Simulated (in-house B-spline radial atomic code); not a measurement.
# Ra⁵⁺: density, ELF and screening along the radius

Aim: the shell structure of Ra⁵⁺ in the radial density, the electron localisation function and the screened nuclear charge, under several settings.

The numbers are computed with in-house B-spline radial atomic code version 1 (several methods, spin-polarised, as named in each step; spherical all-electron atom at the radial basis limit), except any that are marked as measured or tabulated.

### 1 The atom as given

- element: radium (Z = 88)
- charge: +5
- electrons: 83
- configuration: [Xe] 4f14 5d10 6s2 6p3
- nucleus: point (non-relativistic runs) or finite (X2C runs)

Outer shells as boxes (Hund's rule):

[Xe] 4f14 5d10 6s2 6p3
```
[Xe] core
4f [↑↓][↑↓][↑↓][↑↓][↑↓][↑↓][↑↓]
5d [↑↓][↑↓][↑↓][↑↓][↑↓]
6s [↑↓]
6p [↑ ][↑ ][↑ ]
```

Where spins are not typed, each open shell is filled with up spins first.

### 2 PBE0, X2C, [Xe] 4f14 5d10 6s2 6p3

Settings of the run:

```ini
Z = 88
electrons = 83.0
configuration = [Xe] 4f14 5d10 6s2 6p3
hamiltonian = x2c
method = pbe0
spin_polarised = True
nucleus = fermi
rms_radius = 5.7211
mass_number = 226
atomic_mass = 226.025408186
speed_of_light = 137.035999084
```

The run is started by

```bash
$ python run_scf.py task.json out
```

The settings of every run stand in task.json; they run in order.

The program writes no log. Results of the run, from its result record (rounded, main fields):

```text
{
  "status": "converged",
  "scf [iteration, energy, orbital gradient]": [
    [1, -24969.8724878, 1.18],
    [2, -24974.8657753, 0.229],
    [3, -24975.8004713, 0.0619],
    [4, -24975.866228, 0.0207],
    [5, -24975.8735535, 0.00753],
    [6, -24975.8744785, 0.000816],
    [7, -24975.8744865, 0.000352],
    [8, -24975.8744889, 2.15e-05],
    [9, -24975.8744889, 9.11e-07],
    [10, -24975.8744889, 7.51e-08]
  ],
  "energy [hartree]": {"total": -24975.8744889, "kinetic": 29927.5436032, "nuclear": -63755.4370188, "coulomb": 9298.01788097, "exact_exchange": -109.87586888, "xc": -336.123085396},
  "orbitals [hartree, bohr; first row names the columns]": [
    ["name", "occ", "eps", "<r>", "<r^2>", "<1/r>", "r_max"],
    ["1s up", 1.0, -3820.4103, 0.01365, 0.00026719, 129.48, 0.0077297],
    ["1s down", 1.0, -3820.4047, 0.01365, 0.00026719, 129.48, 0.0077297],
    ["2s up", 1.0, -705.06652, 0.06022, 0.0043677, 30.788, 0.051437],
    ["2s down", 1.0, -705.06413, 0.06022, 0.0043676, 30.788, 0.051437],
    ["2p up", 3.0, -598.58204, 0.055621, 0.0038064, 23.343, 0.042831],
    ["2p down", 3.0, -598.57735, 0.055621, 0.0038064, 23.342, 0.042831],
    ["3s up", 1.0, -177.10538, 0.15715, 0.028414, 10.935, 0.14602],
    ["3s down", 1.0, -177.1015, 0.15715, 0.028414, 10.935, 0.14602],
    ["3p up", 3.0, -146.91859, 0.15996, 0.029806, 8.991, 0.14703],
    ["3p down", 3.0, -146.91357, 0.15996, 0.029807, 8.9908, 0.14703],
    ["3d up", 5.0, -117.061, 0.14623, 0.025016, 8.1933, 0.12031],
    ["3d down", 5.0, -117.05775, 0.14623, 0.025016, 8.1933, 0.12031],
    ["4s up", 1.0, -45.291529, 0.34375, 0.13351, 4.5809, 0.32653],
    ["4s down", 1.0, -45.284315, 0.34376, 0.13351, 4.5806, 0.32654],
    ["4p up", 3.0, -35.306322, 0.36705, 0.15317, 3.8876, 0.3455],
    ["4p down", 3.0, -35.298302, 0.36705, 0.15317, 3.8873, 0.34552],
    ["4d up", 5.0, -24.091662, 0.38399, 0.16991, 3.4563, 0.35065],
    ["4d down", 5.0, -24.085453, 0.38394, 0.16986, 3.4566, 0.35065],
    ["5s up", 1.0, -11.03623, 0.73331, 0.60114, 1.9547, 0.69047],
    ["5s down", 1.0, -11.016744, 0.7336, 0.60152, 1.9533, 0.69076],
    ["5p up", 3.0, -8.0048831, 0.82275, 0.76001, 1.6508, 0.76327],
    ["5p down", 3.0, -7.9856626, 0.82252, 0.75912, 1.6501, 0.7639],
    ["4f up", 7.0, -12.193403, 0.38763, 0.17705, 3.0858, 0.30844],
    ["4f down", 7.0, -12.187604, 0.38756, 0.17697, 3.0862, 0.30844],
    ["5d up", 5.0, -4.5195197, 0.99104, 1.1166, 1.3281, 0.88056],
    ["5d down", 5.0, -4.4942705, 0.98375, 1.0982, 1.3365, 0.87953],
    ["6s up", 1.0, -3.155101, 1.611, 2.881, 0.82314, 1.5014],
    ["6s down", 1.0, -3.0023063, 1.5979, 2.8409, 0.83568, 1.4854],
    ["6p up", 3.0, -2.3639591, 1.8775, 3.9155, 0.6868, 1.7436]
  ],
  "sum_r [bohr^k]": {"-1": 759.4381, "1": 40.49173, "2": 40.18319},
  "radius_at_0.001 [bohr]": 3.374,
  "radius_enclosing_fraction [bohr]": {"0.5": 0.3305, "0.9": 1.137, "0.99": 2.318},
  "slater [hartree]": {
    "F0(6s up,6s up)": 0.55755,
    "F0(6s up,6s down)": 0.55975,
    "F0(6s up,6p up)": 0.51174,
    "G1(6s up,6p up)": 0.33151,
    "F0(6s down,6s down)": 0.56201,
    "F0(6s down,6p up)": 0.51322,
    "F0(6p up,6p up)": 0.47856,
    "F2(6p up,6p up)": 0.26557
  }
}
```

It took 0.68 s on 1 thread, shared host.

radius_at_0.001 is where the density falls to 0.001 electrons per bohr³.

Fields along the radius, from the same record (one point in 2):

| r (bohr) | 4πr²n (1/bohr) | ELF | screened charge r·V (e) | reduced gradient s | 4πr²(n↑−n↓) |
| --- | --- | --- | --- | --- | --- |
| 0.00313 | 89.39 | 0.9981 | 85.75 | 0.7147 | -0.00001 |
| 0.00485 | 117.4 | 0.9936 | 84.64 | 0.6932 | 0.001396 |
| 0.00750 | 132.6 | 0.9657 | 83.06 | 0.7268 | 0.006398 |
| 0.0116 | 124.4 | 0.7596 | 80.84 | 0.7747 | 0.02065 |
| 0.0180 | 109.8 | 0.3414 | 77.73 | 0.6094 | 0.05078 |
| 0.0278 | 133.2 | 0.4819 | 73.45 | 0.2936 | 0.08082 |
| 0.0431 | 170.5 | 0.7433 | 67.68 | 0.3696 | 0.04748 |
| 0.0667 | 141.4 | 0.4377 | 60.47 | 0.4640 | -0.008188 |
| 0.103 | 150.0 | 0.5283 | 51.66 | 0.2023 | 0.1207 |
| 0.160 | 137.7 | 0.6190 | 41.57 | 0.4424 | 0.02459 |
| 0.248 | 99.59 | 0.3954 | 31.10 | 0.1685 | 0.1992 |
| 0.383 | 97.67 | 0.6921 | 21.21 | 0.4026 | 0.02473 |
| 0.594 | 38.38 | 0.3244 | 13.95 | 0.4241 | 0.5702 |
| 0.919 | 25.41 | 0.6530 | 8.816 | 0.5022 | -0.05562 |
| 1.42 | 8.689 | 0.3819 | 6.145 | 0.7209 | 1.736 |
| 2.20 | 2.476 | 0.7047 | 5.151 | 1.328 | 1.651 |
| 3.41 | 0.1294 | 0.1602 | 5.004 | 5.735 | 0.1127 |
| 5.28 | 0.0003457 | 0.0001423 | 5.000 | 60.98 | 0.0003328 |

### 3 r2SCAN0, X2C, [Xe] 4f14 5d10 6s2 6p3

Settings: those of step 2 with these lines changed.

```diff
@@ -4,3 +4,3 @@
 hamiltonian = x2c
-method = pbe0
+method = r2scan0
 spin_polarised = True
```

From the record:

```text
{
  "status": "converged",
  "scf [iteration, energy, orbital gradient]": [
    [1, -24975.6645653, 0.221],
    [2, -24975.6843938, 0.00262],
    [3, -24975.6844116, 0.00137],
    [4, -24975.6844155, 0.000677],
    [5, -24975.6844169, 4.54e-05],
    [6, -24975.684417, 5.21e-06],
    [7, -24975.684417, 1.83e-06],
    [8, -24975.684417, 5.44e-07]
  ],
  "energy [hartree]": {"total": -24975.6844169, "kinetic": 29924.2560105, "nuclear": -63751.5675, "coulomb": 9297.45548168, "exact_exchange": -109.884106385, "xc": -335.944302809},
  "orbitals [hartree, bohr; first row names the columns]": [
    ["name", "occ", "eps", "<r>"],
    ["1s up", 1.0, -3823.4113, 0.013651],
    ["1s down", 1.0, -3823.4038, 0.013651],
    ["2s up", 1.0, -706.47951, 0.060214],
    ["2s down", 1.0, -706.47791, 0.060214],
    ["2p up", 3.0, -599.67681, 0.055626],
    ["2p down", 3.0, -599.6716, 0.055627],
    ["3s up", 1.0, -177.82226, 0.15705],
    ["3s down", 1.0, -177.8187, 0.15705],
    ["3p up", 3.0, -147.46666, 0.15991],
    ["3p down", 3.0, -147.46152, 0.15991],
    ["3d up", 5.0, -117.41742, 0.14627],
    ["3d down", 5.0, -117.41382, 0.14626],
    ["4s up", 1.0, -45.683288, 0.34366],
    ["4s down", 1.0, -45.674817, 0.34366],
    ["4p up", 3.0, -35.617372, 0.36681],
    ["4p down", 3.0, -35.608213, 0.36681],
    ["4d up", 5.0, -24.280122, 0.3839],
    ["4d down", 5.0, -24.272554, 0.38384],
    ["5s up", 1.0, -11.141139, 0.73431],
    ["5s down", 1.0, -11.118019, 0.73517],
    ["5p up", 3.0, -8.0865211, 0.82316],
    ["5p down", 3.0, -8.0677347, 0.82361],
    ["4f up", 7.0, -12.264815, 0.38776],
    ["4f down", 7.0, -12.257469, 0.38765],
    ["5d up", 5.0, -4.5510252, 0.99164],
    ["5d down", 5.0, -4.5280609, 0.98359],
    ["6s up", 1.0, -3.182022, 1.6182],
    ["6s down", 1.0, -2.9982093, 1.5932],
    ["6p up", 3.0, -2.3795768, 1.8766]
  ],
  "sum_r [bohr^k]": {"-1": 759.3745, "1": 40.49944, "2": 40.19911}
}
```

Wall time 0.8 s (1 thread, shared host).

Meta-GGA runs start from a PBE run whose iterations are not counted.

The record's radial tables, every 4th point:

| r (bohr) | 4πr²n (1/bohr) | ELF | screened charge r·V (e) | reduced gradient s | 4πr²(n↑−n↓) |
| --- | --- | --- | --- | --- | --- |
| 0.00313 | 89.37 | 0.9981 | 85.75 | 0.7143 | -0.0002994 |
| 0.00750 | 132.6 | 0.9657 | 83.06 | 0.7266 | 0.006233 |
| 0.0180 | 109.8 | 0.3411 | 77.73 | 0.6095 | 0.05182 |
| 0.0431 | 170.5 | 0.7436 | 67.68 | 0.3697 | 0.04822 |
| 0.103 | 150.1 | 0.5285 | 51.67 | 0.2015 | 0.1235 |
| 0.248 | 99.47 | 0.3947 | 31.11 | 0.1669 | 0.2020 |
| 0.593 | 38.40 | 0.3222 | 13.98 | 0.4256 | 0.5784 |
| 1.42 | 8.685 | 0.3819 | 6.147 | 0.7203 | 1.712 |
| 3.41 | 0.1268 | 0.1594 | 5.003 | 5.878 | 0.1106 |

### 4 r2SCAN, X2C, [Xe] 4f14 5d10 6s1 6p4

Settings of the run:

```ini
Z = 88
electrons = 83.0
configuration = [Xe] 4f14 5d10 6s1 6p4
hamiltonian = x2c
method = r2scan
spin_polarised = True
nucleus = fermi
rms_radius = 5.7211
mass_number = 226
atomic_mass = 226.025408186
speed_of_light = 137.035999084
```

From the record:

```text
{
  "status": "converged",
  "scf [iteration, energy, orbital gradient]": [
    [1, -24975.2279904, 0.184],
    [2, -24975.2443195, 0.0028],
    [3, -24975.2443554, 0.00114],
    [4, -24975.2443585, 0.000554],
    [5, -24975.2443595, 3.86e-05],
    [6, -24975.2443596, 5.16e-06],
    [7, -24975.2443596, 1.77e-06],
    [8, -24975.2443596, 6.75e-07]
  ],
  "energy [hartree]": {"total": -24975.2443596, "kinetic": 29924.9767081, "nuclear": -63745.7372077, "coulomb": 9291.54796151, "xc": -446.031821485},
  "orbitals [hartree, bohr; first row names the columns]": [
    ["name", "occ", "eps", "<r>"],
    ["1s up", 1.0, -3816.9379, 0.013653],
    ["1s down", 1.0, -3816.9295, 0.013653],
    ["2s up", 1.0, -704.04553, 0.060223],
    ["2s down", 1.0, -704.04373, 0.060223],
    ["2p up", 3.0, -597.61798, 0.055625],
    ["2p down", 3.0, -597.61408, 0.055626],
    ["3s up", 1.0, -176.66058, 0.15709],
    ["3s down", 1.0, -176.65757, 0.15709],
    ["3p up", 3.0, -146.47819, 0.15993],
    ["3p down", 3.0, -146.47455, 0.15993],
    ["3d up", 5.0, -116.61419, 0.14626],
    ["3d down", 5.0, -116.6105, 0.14626],
    ["4s up", 1.0, -45.121369, 0.34372],
    ["4s down", 1.0, -45.113593, 0.34371],
    ["4p up", 3.0, -35.137232, 0.367],
    ["4p down", 3.0, -35.129163, 0.36696],
    ["4d up", 5.0, -23.911372, 0.3842],
    ["4d down", 5.0, -23.90218, 0.38412],
    ["5s up", 1.0, -10.94965, 0.73379],
    ["5s down", 1.0, -10.931278, 0.73417],
    ["5p up", 3.0, -7.9455131, 0.82295],
    ["5p down", 3.0, -7.9302823, 0.82182],
    ["4f up", 7.0, -12.043719, 0.38803],
    ["4f down", 7.0, -12.03408, 0.3879],
    ["5d up", 5.0, -4.5017041, 0.99054],
    ["5d down", 5.0, -4.4714367, 0.98099],
    ["6s up", 1.0, -3.1326856, 1.606],
    ["6p up", 3.0, -2.3529714, 1.862],
    ["6p down", 1.0, -2.2017189, 1.893]
  ],
  "sum_r [bohr^k]": {"-1": 759.3098, "1": 40.72506, "2": 41.09747}
}
```

Run time: 0.61 s. Hardware: 1 thread, shared host.

Fields along the radius, from the same record (one point in 4):

| r (bohr) | 4πr²n (1/bohr) | ELF | screened charge r·V (e) | reduced gradient s | 4πr²(n↑−n↓) |
| --- | --- | --- | --- | --- | --- |
| 0.00314 | 89.59 | 0.9981 | 85.75 | 0.7141 | 0.01777 |
| 0.00752 | 132.7 | 0.9652 | 83.04 | 0.7270 | 0.02229 |
| 0.0180 | 109.8 | 0.3414 | 77.73 | 0.6093 | 0.03608 |
| 0.0433 | 170.6 | 0.7433 | 67.61 | 0.3717 | 0.06518 |
| 0.104 | 151.0 | 0.5394 | 51.46 | 0.2021 | 0.1422 |
| 0.249 | 99.72 | 0.4001 | 31.03 | 0.1646 | 0.2511 |
| 0.597 | 38.08 | 0.3245 | 13.93 | 0.4155 | 0.6966 |
| 1.43 | 8.201 | 0.3351 | 6.195 | 0.7201 | 2.189 |
| 3.44 | 0.1402 | 0.1079 | 5.004 | 5.630 | 0.06222 |

### 5 Hartree-Fock, X2C, [Xe] 4f14 5d9 5f1 6s2 6p3

Settings of the run:

```ini
Z = 88
electrons = 83.0
configuration = [Xe] 4f14 5d9 5f1 6s2 6p3
hamiltonian = x2c
method = hf
spin_polarised = True
nucleus = fermi
rms_radius = 5.7211
mass_number = 226
atomic_mass = 226.025408186
speed_of_light = 137.035999084
```

From the record:

```text
{
  "status": "converged",
  "scf [iteration, energy, orbital gradient]": [
    [1, -24959.4194197, 1.19],
    [2, -24965.7196573, 0.2],
    [3, -24966.4366565, 0.0624],
    [4, -24966.5021435, 0.0228],
    [5, -24966.5116344, 0.00677],
    [6, -24966.5123708, 0.00128],
    [7, -24966.5124041, 0.000222],
    [8, -24966.512405, 5.02e-05],
    [9, -24966.512405, 3.37e-06],
    [10, -24966.512405, 4.47e-07]
  ],
  "energy [hartree]": {"total": -24966.512405, "kinetic": 29913.8001869, "nuclear": -63722.2780204, "coulomb": 9280.4274997, "exact_exchange": -438.462071172},
  "orbitals [hartree, bohr; first row names the columns]": [
    ["name", "occ", "eps", "<r>"],
    ["1s up", 1.0, -3843.3099, 0.013646],
    ["1s down", 1.0, -3843.3005, 0.013646],
    ["2s up", 1.0, -714.23762, 0.060187],
    ["2s down", 1.0, -714.22137, 0.060187],
    ["2p up", 3.0, -606.29469, 0.055629],
    ["2p down", 3.0, -606.27273, 0.055629],
    ["3s up", 1.0, -181.72222, 0.15695],
    ["3s down", 1.0, -181.70463, 0.15695],
    ["3p up", 3.0, -150.83747, 0.15984],
    ["3p down", 3.0, -150.81477, 0.15984],
    ["3d up", 5.0, -120.2249, 0.14628],
    ["3d down", 5.0, -120.20224, 0.14629],
    ["4s up", 1.0, -47.77885, 0.34342],
    ["4s down", 1.0, -47.743756, 0.34349],
    ["4p up", 3.0, -37.457421, 0.36616],
    ["4p down", 3.0, -37.420282, 0.36626],
    ["4d up", 5.0, -25.771175, 0.38291],
    ["4d down", 5.0, -25.735296, 0.38327],
    ["5s up", 1.0, -12.085067, 0.73537],
    ["5s down", 1.0, -11.93371, 0.73459],
    ["5p up", 3.0, -8.8718319, 0.82159],
    ["5p down", 3.0, -8.6823202, 0.82096],
    ["4f up", 7.0, -13.297275, 0.38672],
    ["4f down", 7.0, -13.26881, 0.38638],
    ["5d up", 5.0, -5.0339368, 0.98433],
    ["5d down", 4.0, -4.893635, 0.97293],
    ["5f up", 1.0, -1.8449624, 1.5442],
    ["6s up", 1.0, -3.5016544, 1.6112],
    ["6s down", 1.0, -3.1111503, 1.6017],
    ["6p up", 3.0, -2.574058, 1.8581]
  ],
  "sum_r [bohr^k]": {"-1": 759.0179, "1": 40.88624, "2": 41.41495}
}
```

It took 0.74 s on 1 thread, shared host.

Fields along the radius, from the same record (one point in 4):

| r (bohr) | 4πr²n (1/bohr) | ELF | screened charge r·V (e) | reduced gradient s | 4πr²(n↑−n↓) |
| --- | --- | --- | --- | --- | --- |
| 0.00312 | 89.11 | 0.9982 | 85.76 | 0.7143 | -0.0003070 |
| 0.00748 | 132.6 | 0.9663 | 83.07 | 0.7261 | 0.006185 |
| 0.0179 | 109.8 | 0.3433 | 77.78 | 0.6144 | 0.05263 |
| 0.0429 | 170.5 | 0.7440 | 67.76 | 0.3677 | 0.09431 |
| 0.103 | 150.0 | 0.5282 | 51.69 | 0.2013 | 0.3174 |
| 0.246 | 98.95 | 0.3831 | 31.35 | 0.1725 | 0.6274 |
| 0.589 | 38.41 | 0.3170 | 14.21 | 0.4414 | 1.010 |
| 1.41 | 9.020 | 0.3759 | 6.266 | 0.6776 | 2.899 |
| 3.38 | 0.1566 | 0.06586 | 5.005 | 5.307 | 0.1371 |

### 6 LDA (VWN5), non-rel., [Xe] 4f14 5d10 6s1 6p3 7p1

Settings of the run:

```ini
Z = 88
electrons = 83.0
configuration = [Xe] 4f14 5d10 6s1 6p3 7p1
hamiltonian = nr
method = lda,vwn
spin_polarised = True
```

From the record:

```text
{
  "status": "converged",
  "scf [iteration, energy, orbital gradient]": [
    [1, -23069.1782358, 0.939],
    [2, -23075.6525226, 0.517],
    [3, -23081.6398704, 0.0814],
    [4, -23081.7617082, 0.0244],
    [5, -23081.7707605, 0.00917],
    [6, -23081.7721224, 0.00127],
    [7, -23081.7721491, 0.000584],
    [8, -23081.7721548, 9.67e-06],
    [9, -23081.7721548, 9.41e-07],
    [10, -23081.7721548, 1.83e-08]
  ],
  "energy [hartree]": {"total": -23081.7721548, "kinetic": 23075.1264665, "nuclear": -54635.8628629, "coulomb": 8872.83292998, "xc": -393.86868838},
  "orbitals [hartree, bohr; first row names the columns]": [
    ["name", "occ", "eps", "<r>"],
    ["1s up", 1.0, -3364.8283, 0.017197],
    ["1s down", 1.0, -3364.8213, 0.017197],
    ["2s up", 1.0, -579.17719, 0.072103],
    ["2s down", 1.0, -579.17352, 0.072103],
    ["2p up", 3.0, -559.59157, 0.060822],
    ["2p down", 3.0, -559.58659, 0.060822],
    ["3s up", 1.0, -144.70222, 0.18025],
    ["3s down", 1.0, -144.69783, 0.18025],
    ["3p up", 3.0, -135.19382, 0.17111],
    ["3p down", 3.0, -135.18899, 0.17111],
    ["3d up", 5.0, -117.37747, 0.14856],
    ["3d down", 5.0, -117.37295, 0.14856],
    ["4s up", 1.0, -36.588267, 0.38843],
    ["4s down", 1.0, -36.580742, 0.3884],
    ["4p up", 3.0, -32.283949, 0.38885],
    ["4p down", 3.0, -32.276102, 0.38881],
    ["4d up", 5.0, -24.270759, 0.38752],
    ["4d down", 5.0, -24.262708, 0.38747],
    ["5s up", 1.0, -9.1756858, 0.81923],
    ["5s down", 1.0, -9.1553775, 0.8182],
    ["5p up", 3.0, -7.5802673, 0.86054],
    ["5p down", 3.0, -7.5573531, 0.85855],
    ["4f up", 7.0, -13.243611, 0.38051],
    ["4f down", 7.0, -13.235471, 0.38041],
    ["5d up", 5.0, -4.8413055, 0.97817],
    ["5d down", 5.0, -4.8065497, 0.97121],
    ["6s up", 1.0, -2.905649, 1.7434],
    ["6p up", 3.0, -2.4206195, 1.9001],
    ["7p up", 1.0, -1.1573416, 3.5859]
  ],
  "sum_r [bohr^k]": {"-1": 620.8621, "1": 43.29862, "2": 52.89959}
}
```

Run time: 0.3 s. Hardware: 1 thread, shared host.

The record's radial tables, every 4th point:

| r (bohr) | 4πr²n (1/bohr) | ELF | screened charge r·V (e) | reduced gradient s | 4πr²(n↑−n↓) |
| --- | --- | --- | --- | --- | --- |
| 0.00369 | 43.88 | 0.9977 | 85.75 | 0.4453 | 0.006682 |
| 0.00935 | 106.4 | 0.9682 | 82.59 | 0.5891 | 0.01805 |
| 0.0237 | 105.9 | 0.3403 | 75.94 | 0.5103 | 0.06308 |
| 0.0600 | 158.9 | 0.6518 | 63.16 | 0.4119 | 0.02615 |
| 0.152 | 149.3 | 0.6759 | 43.43 | 0.3530 | 0.1514 |
| 0.385 | 99.88 | 0.7199 | 21.59 | 0.3822 | 0.1298 |
| 0.975 | 23.87 | 0.7008 | 8.748 | 0.5482 | -0.04992 |
| 2.47 | 1.457 | 0.2529 | 5.369 | 1.517 | 1.419 |
| 6.25 | 0.02003 | 0.04185 | 5.001 | 9.895 | 0.02003 |

### 7 Results

| run | total energy (hartree) | highest level (eV) | radius holding 50 / 90 / 99 % (bohr) | radius at n = 0.001 (bohr) | ELF minima on the full grid (bohr) |
| --- | --- | --- | --- | --- | --- |
| PBE0, X2C, [Xe] 4f14 5d10 6s2 6p3 | -24975.8745 | -64.327 | 0.331 / 1.14 / 2.32 | 3.37 | 0.022, 0.083, 0.20, 0.59, 1.4 |
| r2SCAN0, X2C, [Xe] 4f14 5d10 6s2 6p3 | -24975.6844 | -64.752 | 0.331 / 1.14 / 2.32 | 3.37 | 0.022, 0.083, 0.20, 0.59, 1.4 |
| r2SCAN, X2C, [Xe] 4f14 5d10 6s1 6p4 | -24975.2444 | -59.912 | 0.331 / 1.14 / 2.37 | 3.42 | 0.022, 0.083, 0.20, 0.60, 1.4 |
| Hartree-Fock, X2C, [Xe] 4f14 5d9 5f1 6s2 6p3 | -24966.5124 | -50.204 | 0.331 / 1.16 / 2.36 | 3.41 | 0.022, 0.083, 0.20, 0.59, 1.4 |
| LDA (VWN5), non-rel., [Xe] 4f14 5d10 6s1 6p3 7p1 | -23081.7722 | -31.493 | 0.337 / 1.16 / 3.12 | 4.52 | 0.024, 0.096, 0.24, 0.61, 1.6, 3.1 |

**Reading.** In the first run ELF has 5 minima on the grid, which mark the borders between shells. On the record's full grid the screened charge (r times the electrostatic potential) falls from 87.8 near the nucleus to 5.00 at 6.6 bohr; far out it tends to the net charge, 5. The radius that holds 99 % of the electrons runs from 2.32 bohr (PBE0, X2C, [Xe] 4f14 5d10 6s2 6p3) to 3.12 bohr (LDA (VWN5), non-rel., [Xe] 4f14 5d10 6s1 6p3 7p1). The grid is coarse (about 24 % a step), so the places of minima are rough. For X2C runs ELF uses the non-relativistic kinetic energy density, and the fields carry no picture-change correction.
